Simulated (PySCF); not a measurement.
# C2H2AsCu (As ... C2H2 ... Cu): the cost of one run

Computed with PySCF 2.14.0 and routines of our own; the level stands in each step. Atoms count from 0.

### Step 1. The system as given

6 atoms, charge 0, high-spin multiplicity 5; geometry from: GFN2-xTB fragments, placed rigidly.

The system (radical pair across a spacer): As···C2H2···Cu. The radical centres are 8.06 Å apart, face to face; the spin sites are atom 0 (3 unpaired) and atom 1 (1 unpaired).

### Step 2. Magnetic exchange: CASSCF and SC-NEVPT2/def2-SVP (4,4)

The job: settings as JSON, then the geometry in Å.

```
{"job": {"kind": "cas", "basis": "def2-SVP", "active": "magnetic", "zfs": false}, "charge": 0, "high_spin_multiplicity": 5, "spin_sites": [[[0], 3], [[1], 1]]}
As     0.000000     0.000000    -3.943300
Cu     0.000000     0.000000     4.116700
C     -0.596900     0.000100    -0.043300
C      0.596900     0.000100    -0.043300
H     -1.646600    -0.000100    -0.043300
H      1.646600    -0.000100    -0.043300
```

Level: CASSCF and SC-NEVPT2/def2-SVP spin states, gas phase.

Command:

```console
$ OMP_NUM_THREADS=1 python exch_run.py task.json out
```

One launch serves the whole session: the jobs run in the order shown.

**Question.** How long does this first job take on 1 thread of Arm Neoverse N1, shared host, and how much memory does it need?

About 5.2 s, with a peak of 0.28 GiB.
